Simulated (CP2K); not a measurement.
# PBE/TZV2P-MOLOPT-PBE-GTH (core potential) run of CH8BNSi (SMILES BN(C)[SiH3])

Aim: the energy change on altering one bond length of CH8BNSi at PBE/TZV2P-MOLOPT-PBE-GTH (core potential), from 2 runs. 

Program for the calculation: CP2K 2026.2.

## (1) Starting point

The species is CH8BNSi (12 atoms), meant as a singlet with charge 0. SMILES: `BN(C)[SiH3]`. Geometry: relaxed at PBE0-D4/def2-TZVP.

Bond lengths: B1–N2 1.396 Å, N2–C3 1.458 Å, N2–Si4 1.751 Å, B1–H5 1.197 Å, B1–H6 1.200 Å, C3–H7 1.090 Å, C3–H8 1.095 Å, C3–H9 1.095 Å, Si4–H10 1.488 Å, Si4–H11 1.479 Å, Si4–H12 1.488 Å. Some angles: B1–N2–C3 121.9°, B1–N2–Si4 122.4°, C3–N2–Si4 115.8°, N2–B1–H5 119.3°, N2–B1–H6 119.3°, N2–C3–H7 109.8°, N2–C3–H8 111.1°, N2–C3–H9 111.1°, N2–Si4–H10 109.3°, N2–Si4–H11 109.3°.

## (2) The energy at PBE/TZV2P-MOLOPT-PBE-GTH (core potential)

mol.inp reads:

```
&GLOBAL
   PROJECT_NAME mol
   RUN_TYPE ENERGY
   PRINT_LEVEL MEDIUM
&END

&FORCE_EVAL
   METHOD QUICKSTEP
   &DFT
      BASIS_SET_FILE_NAME BASIS_MOLOPT_UZH
      POTENTIAL_FILE_NAME POTENTIAL_UZH
      CHARGE 0
      MULTIPLICITY 1
      &QS
         METHOD GPW
         EPS_DEFAULT 1.0E-10
      &END
      &MGRID
         CUTOFF 400
         REL_CUTOFF 50
         NGRIDS 4
      &END
      &POISSON
         PERIODIC NONE
         POISSON_SOLVER MULTIPOLE
      &END
      &SCF
         SCF_GUESS ATOMIC
         EPS_SCF 1.0E-06
         MAX_SCF 40
         &OT ON
            MINIMIZER CG
            PRECONDITIONER FULL_ALL
         &END
         &OUTER_SCF
            EPS_SCF 1.0E-06
            MAX_SCF 10
         &END
      &END
      ! exchange and correlation
      &XC
         &XC_FUNCTIONAL PBE
         &END
      &END
      ! extra output
      &PRINT
         &MOMENTS
            PERIODIC F
            REFERENCE COM
            MAX_MOMENT 1
         &END
         &MO_CUBES
            NLUMO 5
            NHOMO -1
            WRITE_CUBE F
         &END
         &HIRSHFELD OFF
         &END
      &END
   &END
   ! atoms, cell and kinds
   &SUBSYS
      &CELL
         ABC [angstrom] 11.1 10.4 11.5
         PERIODIC NONE
      &END
      &COORD
         B      0.889800     0.833600     1.104200
         N      0.070800     0.136300     0.215000
         C     -1.362600    -0.009500     0.440600
         Si     0.692900    -0.617800    -1.237300
         H      2.061000     0.924100     0.872700
         H      0.404800     1.328800     2.083400
         H     -1.643400     0.494400     1.365400
         H     -1.938000     0.428000    -0.381600
         H     -1.644100    -1.064500     0.520900
         H      0.397600    -2.076100    -1.200500
         H      2.150200    -0.383200    -1.324900
         H     -0.002200    -0.049200    -2.424100
      &END
      &TOPOLOGY
         &CENTER_COORDINATES
         &END
      &END
      &KIND B
         BASIS_SET TZV2P-MOLOPT-PBE-GTH-q3
         POTENTIAL GTH-PBE-q3
      &END
      &KIND N
         BASIS_SET TZV2P-MOLOPT-PBE-GTH-q5
         POTENTIAL GTH-PBE-q5
      &END
      &KIND C
         BASIS_SET TZV2P-MOLOPT-PBE-GTH-q4
         POTENTIAL GTH-PBE-q4
      &END
      &KIND Si
         BASIS_SET TZV2P-MOLOPT-PBE-GTH-q4
         POTENTIAL GTH-PBE-q4
      &END
      &KIND H
         BASIS_SET TZV2P-MOLOPT-PBE-GTH-q1
         POTENTIAL GTH-PBE-q1
      &END
   &END
&END
```

Launch:

```
$ OMP_NUM_THREADS=1 cp2k.psmp -i mol.inp > mol.out 2>&1
```

The program printed:

```text
CP2K| version string:                                       CP2K version 2026.2
[...]
 GLOBAL| Method name                                                        CP2K
[...]
 GLOBAL| Run type                                                         ENERGY
[...]
 DFT| Spin restricted Kohn-Sham (RKS) calculation                            RKS
 DFT| Multiplicity                                                             1
[...]
 DFT| Charge                                                                   0
[...]
 FUNCTIONAL| PBE:
 QS| Method:                                                                 GPW
[...]
 QS| Density cutoff [a.u.]:                                                200.0
[...]
 QS| Relative density cutoff [a.u.]:                                        25.0
[...]
                             - Atoms:                                         12
[...]
                             - Spherical basis functions:                    228
[...]
 Number of electrons:                                                         24
[...]
     1 OT CG       0.15E+00    1.4     0.10505974       -24.5047084001 -2.45E+01
[...]
    22 OT CG       0.12E+00    1.6     0.00000074       -27.1492037661 -3.72E-10
  *** SCF run converged in    22 steps ***
[...]
  Overlap energy of the core charge distribution:               0.00000492856117
  Self energy of the core charge distribution:                -65.74245304006719
  Core Hamiltonian energy:                                     19.80330036353396
  Hartree energy:                                              28.21334891365895
  Exchange-correlation energy:                                 -9.42340493177635
  Total energy:                                               -27.14920376608946
[...]
                     Mulliken Population Analysis
 #  Atom  Element  Kind  Atomic population                           Net charge
       1     B        1          2.616561                              0.383439
       2     N        2          5.646014                             -0.646014
       3     C        3          3.618562                              0.381438
       4     Si       4          3.558136                              0.441864
       5     H        5          1.073024                             -0.073024
       6     H        5          1.061959                             -0.061959
       7     H        5          1.061724                             -0.061724
       8     H        5          1.043620                             -0.043620
       9     H        5          1.043342                             -0.043342
      10     H        5          1.098310                             -0.098310
      11     H        5          1.080070                             -0.080070
      12     H        5          1.098677                             -0.098677
[...]
  Dipole moment [Debye]
    X= -0.1284795E+01 Y= -0.6181864E+00 Z= -0.5951177E+00  Total=      1.5449976
[...]
 WARNING : did not converge in ot_eigensolver
 number of iterations          299  exceeded maximum
 current gradient / target gradient   2.8315594107745110E-004  /    1.0000000000000001E-005
[...]
 HOMO - LUMO gap [eV] :    5.730653
 ENERGY| Total FORCE_EVAL ( QS ) energy [hartree]            -27.149203766089457
[...]
```

Wall time 59 s (1 thread of Intel Xeon 6975P-C (Granite Rapids), shared host); peak memory 1 GiB.

## (3) The distorted shape

calc.inp reads:

```
&GLOBAL
    PROJECT_NAME calc
    RUN_TYPE ENERGY
    PRINT_LEVEL MEDIUM
&END
&FORCE_EVAL
    METHOD QS
    &DFT
        BASIS_SET_FILE_NAME BASIS_MOLOPT_UZH
        POTENTIAL_FILE_NAME POTENTIAL_UZH
        &QS
            METHOD GPW
            EPS_DEFAULT 1.0E-10
        &END
        &MGRID
            CUTOFF 400
            REL_CUTOFF 50
            NGRIDS 4
        &END
        &POISSON
            PERIODIC NONE
            POISSON_SOLVER MULTIPOLE
        &END
        &SCF
            SCF_GUESS ATOMIC
            EPS_SCF 1.0E-06
            MAX_SCF 30
            &OT
                MINIMIZER DIIS
                PRECONDITIONER FULL_ALL
            &END
            &OUTER_SCF
                EPS_SCF 1.0E-06
                MAX_SCF 8
            &END
        &END
        &XC
            &XC_FUNCTIONAL PBE
            &END
        &END
        &PRINT
            &MOMENTS
                PERIODIC F
                REFERENCE COM
                MAX_MOMENT 1
            &END
            &MO_CUBES
                NLUMO 5
                NHOMO -1
                WRITE_CUBE F
            &END
            &HIRSHFELD OFF
            &END
        &END
    &END
    &SUBSYS
        &CELL
            ABC 11.4 10.4 11.5
            PERIODIC NONE
        &END
        &COORD
            UNIT bohr
            B      2.2251090     1.1619302     2.8634396
            N      0.6774234    -0.1557758     1.1830952
            C     -2.0313101    -0.4312979     1.6094174
            Si     1.8530220    -1.5808183    -1.5613541
            H      4.4383563     1.3329504     2.4259680
            H      1.3085919     2.0977226     4.7138595
            H     -2.5619452     0.5209351     3.3570361
            H     -3.6622892     0.8088028    -0.7211195
            H     -2.5632680    -2.4249589     1.7611624
            H      1.2949858    -4.3366059    -1.4918122
            H      4.6069199    -1.1374885    -1.7268941
            H      0.5394733    -0.5063200    -3.8040810
        &END
        &TOPOLOGY
            &CENTER_COORDINATES
            &END
        &END
        &KIND B
            BASIS_SET TZV2P-MOLOPT-PBE-GTH-q3
            POTENTIAL GTH-PBE-q3
        &END
        &KIND N
            BASIS_SET TZV2P-MOLOPT-PBE-GTH-q5
            POTENTIAL GTH-PBE-q5
        &END
        &KIND C
            BASIS_SET TZV2P-MOLOPT-PBE-GTH-q4
            POTENTIAL GTH-PBE-q4
        &END
        &KIND Si
            BASIS_SET TZV2P-MOLOPT-PBE-GTH-q4
            POTENTIAL GTH-PBE-q4
        &END
        &KIND H
            BASIS_SET TZV2P-MOLOPT-PBE-GTH-q1
            POTENTIAL GTH-PBE-q1
        &END
    &END
&END
```

Launch:

```
$ OMP_NUM_THREADS=1 cp2k.psmp calc.inp > calc.out
```

The program printed, shortened:

```text
CP2K| version string:                                       CP2K version 2026.2
[...]
 GLOBAL| Method name                                                        CP2K
[...]
 GLOBAL| Run type                                                         ENERGY
[...]
 DFT| Spin restricted Kohn-Sham (RKS) calculation                            RKS
 DFT| Multiplicity                                                             1
[...]
 DFT| Charge                                                                   0
[...]
 FUNCTIONAL| PBE:
 QS| Method:                                                                 GPW
[...]
 QS| Density cutoff [a.u.]:                                                200.0
[...]
 QS| Relative density cutoff [a.u.]:                                        25.0
[...]
                             - Atoms:                                         12
[...]
                             - Spherical basis functions:                    228
[...]
 Number of electrons:                                                         24
[...]
     1 OT DIIS     0.15E+00    1.6     0.11135390       -24.4909189889 -2.45E+01
[...]
    23 OT DIIS     0.15E+00    1.7     0.00000093       -27.0824463378 -2.51E-10
  *** SCF run converged in    23 steps ***
[...]
  Overlap energy of the core charge distribution:               0.00000464573694
  Self energy of the core charge distribution:                -65.74245304006719
  Core Hamiltonian energy:                                     19.48110926752147
  Hartree energy:                                              28.47250564170834
  Exchange-correlation energy:                                 -9.29361285266283
  Total energy:                                               -27.08244633776327
[...]
                     Mulliken Population Analysis
 #  Atom  Element  Kind  Atomic population                           Net charge
       1     B        1          2.617373                              0.382627
       2     N        2          5.680302                             -0.680302
       3     C        3          3.671857                              0.328143
       4     Si       4          3.562675                              0.437325
[...]
  Dipole moment [Debye]
    X= -0.6338346E+00 Y= -0.7857754E+00 Z= -0.2020780E+00  Total=      1.0295750
[...]
 HOMO - LUMO gap [eV] :    5.088013
 ENERGY| Total FORCE_EVAL ( QS ) energy [hartree]            -27.082446337763272
[...]
```

Wall time 42 s (1 thread of Intel Xeon 6975P-C (Granite Rapids), shared host); peak memory 1.1 GiB.

## (4) Summary of results

Level: PBE/TZV2P-MOLOPT-PBE-GTH (core potential).

| quantity | value |
| --- | --- |
| first shape: total energy | -27.14920 Eh |
| first shape: dipole moment | 1.54 D |
| first shape: HOMO energy | -6.75 eV |
| first shape: LUMO energy | -1.02 eV |
| first shape: HOMO–LUMO gap | 5.73 eV |
| distorted shape: total energy | -27.08245 Eh |
| distorted shape: dipole moment | 1.03 D |
| distorted shape: HOMO energy | -6.69 eV |
| distorted shape: LUMO energy | -1.60 eV |
| distorted shape: HOMO–LUMO gap | 5.09 eV |
| energy change with the C3–H8 bond stretched from 1.095 to 1.642 Å | 1.817 eV |

In words: With the C3–H8 bond stretched from 1.095 to 1.642 Å the energy rises by 1.82 eV (42 kcal/mol). The first shape isn't relaxed at this level, so the change isn't measured from a minimum.
